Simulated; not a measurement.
# GdCo3 (AuCu3 type): response to moved atoms and strain, part 2 of 2

Aim: move atoms of GdCo3 (AuCu3 type) or strain its cell, and read the forces, the stress and the rise in energy. The start comes from a prototype table, not from a measured structure.

DFT PBE+U (U_eff = 6 eV on Gd 4f), scalar-relativistic, plane waves, PAW. Earlier steps stand in the parts before.

### 3 Strain e5 = -0.01, atoms carried along

input.yaml

```yaml
crystal:
  lattice:
    - [3.8930853298, 0.0, -0.0194654266]
    - [0.0, 3.8930853298, 0.0]
    - [-0.0194654266, 0.0, 3.8930853298]
  atoms:
    - { symbol: Gd, position: [0.0, 0.0, 0.0], spin: 7.87 }
    - { symbol: Co, position: [0.0, 0.5, 0.5], spin: -1.44 }
    - { symbol: Co, position: [0.5, 0.5, 0.0], spin: -1.44 }
    - { symbol: Co, position: [0.5, 0.0, 0.5], spin: -1.44 }
basis:
  ecutwfc: 420
  ecutrho_ratio: 4
kpoints:
  mp_grid: { grid: [8, 8, 8] }
hamiltonian:
  xc: pbe
  hubbard:
    sites:
      - { species: Gd, l: f, u_eff: 6.0, starting_ns: start.occupation_matrices }
    ns_hold: { iters: 6 }
scf:
  occupations: { method: gaussian, width: 0.05 }
  lower_state_search: "off"
output:
  forces: true
  stress: true
  eigenvalues: true
  populations: true
  hubbard: { sites: [{ species: Gd, l: f }] }
magnetization:
  spin_polarized: true
```

The open shells start from the occupation matrices of the run at the neighbouring geometry (file start.occupation_matrices).

On the command line:

```
$ dft run input.yaml --threads 2 --pin off --max-ram 2662MiB --backend cpu --events-out ev --progress --plain --runs-dir out
```

The program printed:

```text
Warning: RAYON_NUM_THREADS=2 ignored (pool sized by the plan → 2); use --threads N
Gd: projections on atomic orbitals take those of the free atom [Kr 4d10] 4f7 5s2 5p6 5d1 6s2, of charge +0.00 (hamiltonian.pseudopotentials.projection_atoms); the dataset's partial waves leave at most 2.5e-4 of an orbital's norm unspanned inside its sphere
Co: projections on atomic orbitals take those of the free atom [Ne] 3s2 3p6 3d7 4s2, of charge +0.00 (hamiltonian.pseudopotentials.projection_atoms); the dataset's partial waves leave at most 1.4e-6 of an orbital's norm unspanned inside its sphere
hamiltonian.hubbard.sites[].starting_ns: atoms 0 take their starting occupation matrices from start.occupation_matrices, whose run converged (SHA-256 )
Engine: dft, aarch64-unknown-linux-gnu
Pseudopotentials: kind: paw
Pseudopotential: Gd, paw, valence charge 18, recommended cutoff 420 eV (normal), Gd.paw
Pseudopotential: Co, paw, valence charge 17, recommended cutoff 420 eV (normal), Co.paw
Functional definition: PBE
  parameter kappa = 0.804
  parameter beta = 0.06672455060314922
  exchange = pbe_x(kappa = kappa, mu = beta*pi^2/3)
  correlation = pbe_c(beta = beta)
Crystal: 4 atoms, lattice volume = 59.003 Å³
Basis set: ecut = 420 eV, 1181 PW (Γ), exchange–correlation on 54×54×54 points (8 copies of the dense FFT grid, shifted against one another)
Bands: 49, of which v1, the nominal top of the filled ones, is band 35 counted from 1 (34 counted from 0)
Symmetry: 8 space group operations
Space group: Cmmm (ITA 65), of the structure as read, at distance tolerance 3.9e-5 Å
Magnetic group: BNS 65.481 (UNI 579), of the structure as read, at distance tolerance 3.9e-5 Å
k-points: 105 of 512
Non-local potential: Gd, projectors of the file, l = 0: 3, l = 1: 2, l = 2: 2, l = 3: 3
Non-local potential: Co, projectors of the file, l = 0: 3, l = 1: 2, l = 2: 3, l = 3: 1
PAW form: soft (Blöchl's): semilocal exchange-correlation on the pseudo side does not see the compensation charge
PAW one-centre angular grid: Gd, 590 points (default); XC on 64 Gauss nodes
PAW one-centre angular grid: Co, 590 points (default); XC on 64 Gauss nodes
Initial density: superposition of atomic densities (chi_scale 0.1, normalization cell, long waves kept (reshape's long-wave potential 0.00 eV rms))
Starting moments: Σ|m| = 12.19 μB on 4 of 4 sites
Initial wavefunctions: pseudopotential atomic-orbital guess
Functional: x = pbe(κ = 0.804, μ = 0.2195149727645171), c = pbe(β = 0.06672455060314922)
SCF iter   1: F=—  HF=-24707.480969 eV  |F-HF|=—  |Δ(HF+E_count)|=         —  Δρ=2.01e-1 (↑1.80e-1 ↓2.01e-1)  dr2=5.70e0  dr2_m=1.75e1  M=3.454 μB ∫|m|=12.181 μB  β_m=1.00  ethr=3.10e-3  ⟨swp⟩=5.0  Hψ=38504  notcnv=0  defer=85
preconditioner: auto → Kerker (q_TF=auto, 2.800 Å⁻¹)  [metal: Δε(μ)=0.006 eV  Ē_g=9.486 eV  σ=0.050 eV  W_gap=0.07  n_scr=22 (ndim 8)  ℏωp=31.7 eV  f_vac=0.000  D(μ)=5.57/eV (n_scr^D=80)]
spin=Collinear: Kerker preconditioning applied to the charge; magnetization (m = ρ↑ − ρ↓) channel mixes plain (no charge-response kernel on spin).
SCF iter   2: F=—  HF=-24703.854867 eV  |F-HF|=—  |Δ(HF+E_count)|=    3.63e0  Δρ=3.29e-2 (↑3.29e-2 ↓3.06e-2)  dr2=7.94e-1  dr2_m=2.24e-1  M=3.802 μB ∫|m|=11.634 μB  β_m=0.30  ethr=3.10e-3  ⟨swp⟩=2.6  Hψ=18381  notcnv=0  defer=1661
SCF iter   3: F=—  HF=-24706.941172 eV  |F-HF|=—  |Δ(HF+E_count)|=    3.09e0  Δρ=2.24e-2 (↑1.37e-2 ↓2.24e-2)  dr2=2.72e-1  dr2_m=7.54e-2  M=3.743 μB ∫|m|=11.735 μB  β_m=0.30  ethr=1.15e-3  ⟨swp⟩=2.4  Hψ=16558  notcnv=0  defer=1660
SCF iter   4: F=—  HF=-24708.398568 eV  |F-HF|=—  |Δ(HF+E_count)|=    1.46e0  Δρ=1.72e-2 (↑1.72e-2 ↓1.07e-2)  dr2=1.37e-1  dr2_m=7.06e-2  M=3.765 μB ∫|m|=11.647 μB  β_m=0.30  ethr=3.95e-4  ⟨swp⟩=2.8  Hψ=17129  notcnv=0  defer=1651
SCF iter   5: F=—  HF=-24709.036548 eV  |F-HF|=—  |Δ(HF+E_count)|=   6.38e-1  Δρ=1.72e-2 (↑1.72e-2 ↓7.09e-3)  dr2=1.70e-1  dr2_m=4.48e-2  M=3.763 μB ∫|m|=11.636 μB  β_m=0.30  ethr=1.98e-4  ⟨swp⟩=2.3  Hψ=15992  notcnv=0  defer=1655
SCF iter   6: F=—  HF=-24709.342537 eV  |F-HF|=—  |Δ(HF+E_count)|=   3.06e-1  Δρ=9.56e-3 (↑9.56e-3 ↓4.44e-3)  dr2=4.15e-2  dr2_m=1.69e-2  M=3.760 μB ∫|m|=11.630 μB  β_m=0.30  ethr=1.98e-4  ⟨swp⟩=2.2  Hψ=13155  notcnv=0  defer=1669
SCF iter   7: F=—  HF=-24709.482628 eV  |F-HF|=—  |Δ(HF+E_count)|=   1.40e-1  Δρ=4.52e-3 (↑4.52e-3 ↓4.33e-3)  dr2=5.97e-3  dr2_m=8.09e-3  M=3.748 μB ∫|m|=11.656 μB  β_m=1.00  ethr=6.01e-5  ⟨swp⟩=2.3  Hψ=16015  notcnv=0  defer=1673
Mixer restart at iter 7: flushing history
SCF iter   8: F=—  HF=-24709.549284 eV  |F-HF|=—  |Δ(HF+E_count)|=         —  Δρ=2.73e-3 (↑2.73e-3 ↓1.51e-3)  dr2=5.22e-3  dr2_m=6.48e-4  M=3.741 μB ∫|m|=11.670 μB  β_m=0.30  ethr=8.66e-6  ⟨swp⟩=2.3  Hψ=18442  notcnv=0  defer=1673
SCF iter   9: F=—  HF=-24709.591282 eV  |F-HF|=—  |Δ(HF+E_count)|=   4.20e-2  Δρ=1.94e-3 (↑1.94e-3 ↓1.14e-3)  dr2=3.69e-3  dr2_m=2.47e-4  M=3.740 μB ∫|m|=11.668 μB  β_m=1.00  ethr=7.57e-6  ⟨swp⟩=2.1  Hψ=16152  notcnv=0  defer=1670
[... 3 lines left out ...]
Mixer restart at iter 12: flushing history
spin-set hold released at iteration 12 (site moments contracting): the magnetisation degrees of freedom join the quasi-Newton model from the next iteration; the mixer history was flushed
SCF iter  13: F=—  HF=-24709.629785 eV  |F-HF|=—  |Δ(HF+E_count)|=   2.46e-3  Δρ=5.87e-4 (↑5.87e-4 ↓2.93e-4)  dr2=1.98e-4  dr2_m=4.93e-5  M=3.730 μB ∫|m|=11.674 μB  β_m=0.65  ethr=1.92e-7  ⟨swp⟩=2.0  Hψ=14499  notcnv=0  defer=1670
SCF iter  14: F=—  HF=-24709.635779 eV  |F-HF|=—  |Δ(HF+E_count)|=   5.99e-3  Δρ=1.18e-2 (↑1.18e-2 ↓2.83e-3)  dr2=1.09e-1  dr2_m=1.11e-2  M=3.728 μB ∫|m|=11.675 μB  β_m=0.38  ethr=1.92e-7  ⟨swp⟩=3.1  Hψ=20684  notcnv=0  defer=1670  recentre
SCF iter  15: F=—  HF=-24709.632518 eV  |F-HF|=—  |Δ(HF+E_count)|=   3.26e-3  Δρ=6.86e-4 (↑6.86e-4 ↓2.18e-4)  dr2=2.81e-4  dr2_m=5.60e-5  M=3.726 μB ∫|m|=11.676 μB  β_m=0.49  ethr=1.92e-7  ⟨swp⟩=3.0  Hψ=20249  notcnv=0  defer=1667
SCF iter  16: F=—  HF=-24709.632528 eV  |F-HF|=—  |Δ(HF+E_count)|=   9.65e-6  Δρ=3.07e-4 (↑3.07e-4 ↓5.72e-5)  dr2=2.91e-5  dr2_m=1.50e-5  M=3.724 μB ∫|m|=11.678 μB  β_m=0.61  ethr=1.92e-7  ⟨swp⟩=1.5  Hψ=9859  notcnv=0  defer=1667
SCF iter  17: F=—  HF=-24709.632555 eV  |F-HF|=—  |Δ(HF+E_count)|=   2.73e-5  Δρ=2.65e-4 (↑2.65e-4 ↓2.07e-4)  dr2=7.76e-5  dr2_m=2.84e-6  M=3.725 μB ∫|m|=11.677 μB  β_m=0.50  ethr=4.21e-8  ⟨swp⟩=2.0  Hψ=15806  notcnv=0  defer=1667
SCF iter  18: F=—  HF=-24709.632552 eV  |F-HF|=—  |Δ(HF+E_count)|=   2.96e-6  Δρ=1.78e-4 (↑1.78e-4 ↓5.15e-5)  dr2=1.96e-5  dr2_m=2.69e-6  M=3.722 μB ∫|m|=11.680 μB  β_m=0.74  ethr=4.21e-8  ⟨swp⟩=2.0  Hψ=12582  notcnv=0  defer=1667
SCF iter  19: F=—  HF=-24709.632552 eV  |F-HF|=—  |Δ(HF+E_count)|=   1.92e-7  Δρ=6.10e-5 (↑6.10e-5 ↓1.84e-5)  dr2=2.77e-6  dr2_m=2.85e-7  M=3.722 μB ∫|m|=11.680 μB  β_m=0.67  ethr=2.84e-8  ⟨swp⟩=1.7  Hψ=10723  notcnv=0  defer=1667
SCF iter  20: F=—  HF=-24709.632552 eV  |F-HF|=—  |Δ(HF+E_count)|=   1.92e-7  Δρ=1.49e-5 (↑1.49e-5 ↓9.81e-6)  dr2=1.97e-7  dr2_m=7.14e-9  M=3.722 μB ∫|m|=11.680 μB  β_m=0.84  ethr=4.02e-9  ⟨swp⟩=2.1  Hψ=13325  notcnv=0  defer=1667
SCF iter  21: F=-24709.632552 eV  HF=-24709.632552 eV  |F-HF|=2.57e-8  |Δ(HF+E_count)|=   1.14e-9  Δρ=4.98e-6 (↑4.98e-6 ↓2.27e-6)  dr2=2.28e-8  dr2_m=1.44e-9  M=3.722 μB ∫|m|=11.680 μB  ethr=1.45e-10  ⟨swp⟩=11.4  Hψ=48052  notcnv=0
SCF 1 converged in 21 iterations: F = -24709.632552 eV  dr2 = 2.28e-8
SCF converged after 21 iterations
Magnetization: 3.7217 μB (36.3608 up, 32.6392 down)
Absolute magnetization: 11.6809 μB (∫|ρ↑−ρ↓|, with the PAW one-centre terms)
Spin contamination: 3.5258 ħ² per cell (⟨S²⟩ above its minimum at these occupations)
Per-site moments (μB) at R_I (Å): [(7.153155481525141, 1.1298634467829078), (-1.3077326052580567, 1.1298634467829078), (-1.307732605258057, 1.1298634467829078), (-1.30737761558669, 1.1298634467829078)]
Free energy (F): -24709.632552 eV
Harris-Foulkes:  -24709.632552 eV  (|F-HF|=2.57e-8)
Internal energy: -24709.626453 eV  (E = F + TS)
E sigma→0 (E₀):  -24709.629502 eV
Entropy (-TS):   -0.006099 eV (-1.525 meV/atom)
Fermi energy:    16.901947 eV
--- Per-component energies (eV) ---
  E_band       = -753.454776
  E_kinetic    = 1773.004338
  E_local      = -10955.266308  (includes V_loc(G=0)·N_el)
  E_nonlocal   = 1658.765483
  E_hartree    = 4622.295531
  E_xc         = -711.052864
  E_vxc        = -869.358910  (∫ρ·V_xc dr)
  E_hubbard    = 0.144509  (on-site DFT+U / exact-exchange correction)
  E_vhub       = -20.805523  (the Hubbard potential's part of the band-sum identity)
  E_paw        = -11002.059125  (= ΣΔE_a)
  E_vpaw       = -1584.376003  (= ΣTr[D̂ρ^β])
  E_aug_tail   = 0.000260  (compensation charges beyond the density's cutoff)
  E_ewald      = -10095.458276
  E_smearing   = -0.006099  (= −TS)
  E_closure    = -0.000000  (closes the sum)
  Σ components = -24709.632552   (vs F -24709.632552, Δ=0.00e0)
--- Specified on-site occupations, and those of the state reported ---
  electrons in the specified blocks: 7.0315 specified, 7.0315 found
  site 0 (l=f) ↓: largest change of an orbital's occupation 0.0001; electrons 0.0400 specified, 0.0400 found; spectral distance 0.0002
  site 0 (l=f) ↑: largest change of an orbital's occupation 0.0000; electrons 6.9915 specified, 6.9915 found; spectral distance 0.0000
--- Forces (eV/Å), atoms counted from 1 ---
  atom   1  Gd    -0.00000000     0.00000000     0.00000000
  atom   2  Co     0.00000000     0.00000000    -0.00000000
  atom   3  Co    -0.00000000    -0.00000000    -0.00000000
  atom   4  Co     0.00000000    -0.00000000     0.00000000
  max |Σ_I F_I| component: 2.08e-28 eV/Å
--- Stress (GPa, compression-positive) ---
        0.111537      -0.000000       0.479603
       -0.000000       0.098387      -0.000000
        0.479603      -0.000000       0.111537
  P = ⅓ Tr σ = 0.1072 GPa (1.072 kbar)
--- Band table (eV; the first three rows and the last of 210) ---
  k-point 0 ↑: bands = ["-76.8981", "-76.8837", "-76.8834", "-40.2589", "-40.2587", "-40.2584", "-40.1994", "-40.1988", "-40.1986", "-40.1806", "-40.1789", "-40.1765", "-27.0598", "-4.5590", "-4.5528", "-4.5467", "9.8270", "10.2548", "10.2554", "10.2560", "10.2713", "10.2726", "10.2742", "10.2845", "13.2465", "13.2467", "14.3628", "14.3664", "14.3705", "14.4926", "16.1687", "16.2032", "16.2397", "17.3510", "17.3510", "17.7463", "17.7487", "17.7488", "17.8108", "20.0702", "20.1024", "20.1360", "20.2612", "20.2619", "22.8426", "22.8493", "22.8584", "27.1051", "27.3394"]
  k-point 1 ↑: bands = ["-76.8976", "-76.8839", "-76.8836", "-40.2571", "-40.2571", "-40.2557", "-40.1997", "-40.1990", "-40.1989", "-40.1827", "-40.1800", "-40.1786", "-27.0579", "-4.5961", "-4.5529", "-4.5521", "10.0403", "10.2489", "10.2560", "10.2560", "10.2595", "10.2754", "10.2758", "10.2797", "13.3686", "13.3917", "14.4364", "14.4461", "14.4476", "14.5440", "16.1277", "16.2578", "16.2674", "17.2913", "17.3605", "17.4934", "17.4935", "17.7414", "17.7489", "18.9519", "19.9757", "19.9769", "20.1750", "20.9966", "22.8150", "22.9987", "22.9999", "26.5739", "27.4458"]
  k-point 2 ↑: bands = ["-76.8963", "-76.8852", "-76.8838", "-40.2528", "-40.2528", "-40.2479", "-40.2011", "-40.2004", "-40.1991", "-40.1901", "-40.1826", "-40.1822", "-27.0532", "-4.6960", "-4.5532", "-4.5530", "10.2285", "10.2342", "10.2555", "10.2555", "10.2673", "10.2846", "10.2847", "10.6428", "13.6371", "13.6986", "14.6392", "14.6814", "14.6821", "14.7168", "15.9399", "16.4041", "16.4064", "16.9270", "16.9272", "17.1233", "17.3611", "17.5581", "17.6821", "17.7494", "19.5226", "19.5233", "19.9509", "21.4268", "22.7306", "23.6205", "23.6221", "25.4763", "27.6658"]
  k-point 104 ↓: bands = ["-78.4646", "-78.4641", "-78.4639", "-42.0142", "-41.9255", "-41.9255", "-41.6856", "-41.6819", "-41.6786", "-41.6222", "-41.6189", "-41.6157", "-23.8496", "-2.4228", "-2.4185", "-2.4145", "12.7750", "12.7845", "12.7941", "14.1171", "14.7308", "14.7468", "14.7631", "14.9081", "14.9295", "14.9534", "15.5913", "15.5926", "16.1921", "16.2094", "16.2266", "16.3708", "18.4776", "18.5251", "18.5740", "19.2381", "19.2988", "19.3586", "21.5188", "21.5221", "21.5253", "21.5779", "21.5800", "21.5822", "21.6594", "24.1517", "24.1517", "26.9620", "28.7181"]
Occupation matrices written to <dir>
--- Löwdin populations: 4 sites ---
  site symbol       q [e]    m [muB]
     0     Gd     18.5904     7.5840
     1     Co     16.6347    -1.3269
     2     Co     16.6347    -1.3269
     3     Co     16.6349    -1.3266
  spilling = 0.007322 (of n_electrons = 69.000000)
--- Occupation matrices: 1 shell (run DFT+U table (all-electron-ortho-atomic); ε = 1.58e-4) ---
  Gd0 f_4F: site group D2h (mmm)
  Gd0 f_4F up     Tr n = 6.9915  λ = 0.998 0.998 0.998 0.999 0.999 0.999 1.000  [3× z(x2-y2) 0.33 (T2u 1.00) Au(0.33) | 3× z3 0.33 (T1u 1.00) B2u(0.33) | xyz 1.00 (A2u 1.00) B3u(1.00)]
  Gd0 f_4F dn     Tr n = 0.0400  λ = 0.005 0.005 0.005 0.006 0.006 0.006 0.007  [3× z3 0.33 (T1u 1.00) B2u(0.33) | 3× z(x2-y2) 0.33 (T2u 1.00) Au(0.33) | xyz 1.00 (A2u 1.00) B3u(1.00)]
  specified occupation → Gd0 f_4F up: matrix, ‖Δ‖_F = 0.0000, Tr Δ = -0.0000, displaced = 0.0000, d_λ = 0.0000; orbital distance = 0.0000
  specified occupation → Gd0 f_4F dn: matrix, ‖Δ‖_F = 0.0002, Tr Δ = -0.0000, displaced = 0.0003, d_λ = 0.0002; orbital distance = 0.0000
  Tr n, λ and their labels are of the run-group-symmetrised matrices; stabiliser: 8 of 16 elements of G0×{1,Θ} (closed), max defect 4.0e-15 at τ = 3.3e-5
```

It took 45 s on 2 threads of Arm Neoverse V1, shared host; peak memory 0.85 GiB.

This gives: volume 14.751 Å³/atom, pressure 0.11 GPa, a metal on this mesh, spin moments in the atoms' spheres Gd 7.15; Co -1.31 μB.

### 4 The distortions side by side

What follows sums up all 2 parts.

| change | change of free energy (meV/atom) | largest force (eV/Å) | largest change of stress (GPa) |
| --- | --- | --- | --- |
| atom 4 (Co) moved 0.2 Å along x | 30.40 | 1.212 | 1.49 |
| strain e5 = -0.01, atoms carried along | 0.22 | 0.000 | 0.48 |

Moving atom 4 by 0.20 Å meets a restoring force of 1.212 eV/Å along the move, a force constant of about 6.1 eV/Å². The strain e5 = -0.01 changes that stress component by +0.48 GPa (compression positive), a ratio of 48 GPa; that is a secant over a finite strain with the atoms carried along, not the elastic constant. No change lowers the energy by more than 0.5 meV/atom; other distortions weren't tried. Open d and f shells can converge to several self-consistent states; these numbers belong to the ones reached here. Spin–orbit coupling is left out, though the cell holds Gd; it splits the 4f levels.
